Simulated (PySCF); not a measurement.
# C₇H₁₂O: runs on many settings, part 3 of 3

PySCF 2.14.0. Atoms count from 0. The steps go on from the part before.

**5. Shielding tensors: mPW1PW91/pcSseg-1**

What the job is given:

```
{"job": {"kind": "nmr", "xc": "mPW1PW91", "basis": "pcSseg-1", "pop": false}, "charge": 0, "multiplicity": 1}
O      2.543100    -0.141100    -0.226968
C      1.200325    -0.124737    -0.663056
C      0.627582     1.284792    -0.417903
C     -0.531935     1.034756     0.551167
C     -1.662786     0.345721    -0.221244
C     -1.094985    -1.063795    -0.484569
C      0.279666    -1.016665     0.190354
C      0.016197    -0.114799     1.395197
H      2.878905    -1.042225    -0.279797
H      1.157169    -0.411306    -1.724970
H      1.405723     1.892507     0.042954
H      0.306321     1.769337    -1.337951
H     -0.847444     1.924886     1.092202
H     -1.902476     0.874030    -1.143047
H     -2.568360     0.297628     0.384260
H     -1.717009    -1.833013    -0.026623
H     -1.014723    -1.286751    -1.548608
H      0.704804    -1.998611     0.401128
H      0.928996     0.147756     1.926005
H     -0.714219    -0.527733     2.088432
```

Method: GIAO mPW1PW91/pcSseg-1 NMR shielding, non-relativistic, gas phase.

What it wrote:

```text
coarse grid: 16128 points
cycle   1  E = -348.9076865615  dE =  1.215e+00  |g| = 6.923e-01  |ddm| = 3.932e+00
cycle   2  E = -348.8368214500  dE =  7.087e-02  |g| = 9.385e-01  |ddm| = 1.451e+00
cycle   3  E = -349.0062710431  dE = -1.694e-01  |g| = 6.022e-02  |ddm| = 9.270e-01
cycle   4  E = -349.0067440088  dE = -4.730e-04  |g| = 3.379e-02  |ddm| = 7.313e-02
cycle   5  E = -349.0069883042  dE = -2.443e-04  |g| = 8.075e-03  |ddm| = 3.813e-02
cycle   6  E = -349.0070011744  dE = -1.287e-05  |g| = 1.884e-03  |ddm| = 9.707e-03
cycle   7  E = -349.0070019525  dE = -7.781e-07  |g| = 3.242e-04  |ddm| = 1.797e-03
final grid: 154128 points
cycle   8  E = -349.0706318853  dE = -7.298e-05  |g| = 7.853e-03  |ddm| = 4.551e-02
cycle   9  E = -349.0706179439  dE =  1.394e-05  |g| = 1.132e-02  |ddm| = 1.798e-02
cycle  10  E = -349.0706467108  dE = -2.877e-05  |g| = 6.710e-04  |ddm| = 1.070e-02
cycle  11  E = -349.0706467826  dE = -7.186e-08  |g| = 3.500e-04  |ddm| = 9.784e-04
cycle  12  E = -349.0706468045  dE = -2.184e-08  |g| = 6.805e-05  |ddm| = 3.008e-04
cycle  13  E = -349.0706468053  dE = -8.171e-10  |g| = 1.696e-05  |ddm| = 8.321e-05
converged SCF energy = -349.0706468053

GIAO shielding tensors (ppm)
atom      isotropic    diamagn.    paramagn.     s11        s22        s33       span
  0 O      265.660     387.316    -121.656    206.688    248.185    342.107    135.419
  1 C      107.018     245.938    -138.920     81.152     99.442    140.459     59.307
  2 C      142.603     246.770    -104.166    128.649    141.152    158.010     29.362
  3 C      147.417     246.582     -99.166    136.513    138.761    166.976     30.463
  4 C      154.895     247.559     -92.664    143.416    146.749    174.521     31.105
  5 C      159.028     247.848     -88.820    145.337    157.079    174.670     29.333
  6 C      136.380     246.934    -110.554    127.037    134.584    147.519     20.482
  7 C      150.171     248.516     -98.345    136.232    153.177    161.105     24.874
  8 H       31.381      31.695      -0.314     21.996     27.981     44.167     22.171
  9 H       27.904      31.151      -3.248     22.835     28.735     32.141      9.306
 10 H       30.150      29.768       0.382     25.717     27.835     36.897     11.180
 11 H       30.246      30.044       0.202     26.325     27.619     36.794     10.469
 12 H       29.690      31.205      -1.515     25.228     26.276     37.565     12.338
 13 H       30.784      30.168       0.617     26.717     27.547     38.089     11.372
 14 H       30.260      30.117       0.143     25.268     27.177     38.336     13.067
 15 H       30.271      30.317      -0.046     25.130     27.300     38.383     13.253
 16 H       30.792      30.517       0.275     26.555     27.922     37.899     11.344
 17 H       30.092      32.736      -2.644     25.998     27.741     36.537     10.539
 18 H       30.035      30.983      -0.948     25.272     27.882     36.950     11.678
 19 H       30.823      31.672      -0.849     26.575     27.274     38.619     12.045
```

It took 50 s on 1 thread of Arm Neoverse N1, shared host; peak memory 0.91 GiB.

This run: δ C1 79.0, C6 49.7, C2 43.5, C3 38.6, H9 3.86, H12 2.08 ppm.

**6. Nuclear shieldings: HSE06/ANO-RCC-VDZP**

Settings changed since step 5:

```diff
@@ -1,2 +1,2 @@
-{"job": {"kind": "nmr", "xc": "mPW1PW91", "basis": "pcSseg-1", "pop": false}, "charge": 0, "multiplicity": 1}
+{"job": {"kind": "nmr", "xc": "HSE06", "basis": "ANO-RCC-VDZP", "pop": false, "scf": {"guess": "atom"}}, "charge": 0, "multiplicity": 1}
 O      2.543100    -0.141100    -0.226968
```

With the program's defaults for keys left out, this is: GIAO HSE06/ANO-RCC-VDZP NMR shielding, non-relativistic, gas phase.

What it wrote:

```text
final grid: 154128 points
cycle   1  E = -348.3913914158  dE =  2.813e+00  |g| = 1.440e+00  |ddm| = 6.292e+00
cycle   2  E = -347.6685222766  dE =  7.229e-01  |g| = 2.247e+00  |ddm| = 4.646e+00
cycle   3  E = -348.9109949075  dE = -1.242e+00  |g| = 1.386e-01  |ddm| = 3.562e+00
cycle   4  E = -348.9141123842  dE = -3.117e-03  |g| = 6.971e-02  |ddm| = 2.235e-01
cycle   5  E = -348.9151490387  dE = -1.037e-03  |g| = 2.177e-02  |ddm| = 8.103e-02
cycle   6  E = -348.9152574739  dE = -1.084e-04  |g| = 3.386e-03  |ddm| = 2.205e-02
cycle   7  E = -348.9152594054  dE = -1.932e-06  |g| = 1.811e-03  |ddm| = 4.647e-03
cycle   8  E = -348.9152600468  dE = -6.414e-07  |g| = 2.541e-04  |ddm| = 1.521e-03
cycle   9  E = -348.9152600392  dE =  7.633e-09  |g| = 9.565e-05  |ddm| = 3.427e-04
cycle  10  E = -348.9152600414  dE = -2.198e-09  |g| = 1.387e-05  |ddm| = 1.096e-04
cycle  11  E = -348.9152600414  dE = -4.525e-11  |g| = 3.630e-06  |ddm| = 1.656e-05
converged SCF energy = -348.9152600414

GIAO shielding tensors (ppm)
atom      isotropic    diamagn.    paramagn.     s11        s22        s33       span
  0 O      264.418     379.051    -114.633    210.709    238.709    343.836    133.128
  1 C      111.649     239.839    -128.189     85.143    103.213    146.591     61.448
  2 C      147.991     241.200     -93.209    134.554    145.514    163.904     29.350
  3 C      151.477     241.183     -89.706    140.560    143.380    170.491     29.930
  4 C      159.985     239.667     -79.682    148.863    152.100    178.991     30.128
  5 C      164.001     240.296     -76.295    151.336    161.606    179.061     27.725
  6 C      139.985     243.427    -103.442    131.682    138.324    149.948     18.266
  7 C      155.705     242.510     -86.805    143.135    157.824    166.155     23.020
  8 H       30.937      32.574      -1.637     21.096     27.548     44.167     23.071
  9 H       27.873      31.274      -3.401     22.941     28.754     31.925      8.984
 10 H       30.397      30.037       0.360     25.965     28.137     37.089     11.124
 11 H       30.284      30.895      -0.611     26.536     27.655     36.660     10.125
 12 H       29.562      30.237      -0.675     25.139     26.336     37.210     12.072
 13 H       30.806      30.704       0.103     26.797     27.680     37.943     11.146
 14 H       30.300      29.950       0.350     25.286     27.376     38.237     12.951
 15 H       30.284      30.281       0.003     25.118     27.453     38.281     13.163
 16 H       30.789      31.183      -0.394     26.655     27.953     37.760     11.104
 17 H       29.923      31.975      -2.051     25.846     27.696     36.227     10.381
 18 H       29.920      31.050      -1.130     25.261     27.675     36.825     11.564
 19 H       30.670      31.316      -0.646     26.514     27.050     38.444     11.930
```

It took 4.1 min on 1 thread of Arm Neoverse N1, shared host; peak memory 1.1 GiB.

Key values: δ C1 78.1, C6 49.8, C2 41.8, C3 38.3, H9 3.89, H12 2.20 ppm.

**7. Side by side: NMR shifts**

Shifts (ppm) of some atoms, chosen among heavy atoms and hydrogens apart, with basis size and wall time:

```csv
run,C2,C7,C4,C5,H10,H8,O0,functions,time
B97-2/pcSseg-1,43.0,35.6,31.2,27.2,1.62,0.39,68.3,196,51 s
PBE0/pcSseg-1,43.5,35.8,31.2,27.0,1.61,0.39,70.0,196,53 s
mPW1PW91/pcSseg-1,43.5,35.9,31.2,27.0,1.62,0.38,69.2,196,50 s
HSE06/ANO-RCC-VDZP,41.8,34.0,29.8,25.7,1.37,0.83,69.5,172,4.1 min
```

**8. Outcome**

What follows sums up all 3 parts.

| quantity | value |
| --- | --- |
| ¹³C shifts against TMS (B97-2/pcSseg-1) | 78.5, 49.2, 43.0, 38.5, 35.6, 31.2, 27.2 ppm |
| ¹H shifts against TMS (B97-2/pcSseg-1) | 3.88, 2.09, 1.74, 1.68, 1.62, 1.52, 1.51, 1.50, 0.99, 0.99, 0.95, 0.39 ppm |
| ¹⁷O shifts against H2O (B97-2/pcSseg-1) | 68.3 ppm |
| largest coupling of the table (PBE0/def2-SVP) | ¹J(C,H) C3–H12, 193.5 Hz |
| range of the shift of C7 | 34.0 to 35.9 ppm |

What this shows: Single values in the summary come from the first run of each kind that ended normally (B97-2/pcSseg-1; PBE0/def2-SVP), which need not be the best level. The most deshielded carbon is C1 (sp3 CH bonded to O), at 78.5 ppm: deshielded by the electronegative neighbour. The most deshielded hydrogen is H9 (hydrogen on an sp3 CH bonded to O), at 3.88 ppm: its carbon carries O, which withdraws density. At B97-2/pcSseg-1: The largest span, 134 ppm, is at O0, where the paramagnetic term is -122 ppm. In the run at PBE0/def2-SVP, the largest coupling of the table is C3–H12, 193.5 Hz, of which the Fermi-contact term gives 192.0 Hz. Couplings across rotatable bonds belong to this one conformer; where others are populated, the observed values are averages. In ppm, C7 moves most: its shift spreads over 1.9 ppm, from 34.0 (HSE06/ANO-RCC-VDZP) to 35.9 (mPW1PW91/pcSseg-1). Couplings from bases without tight functions are rough.
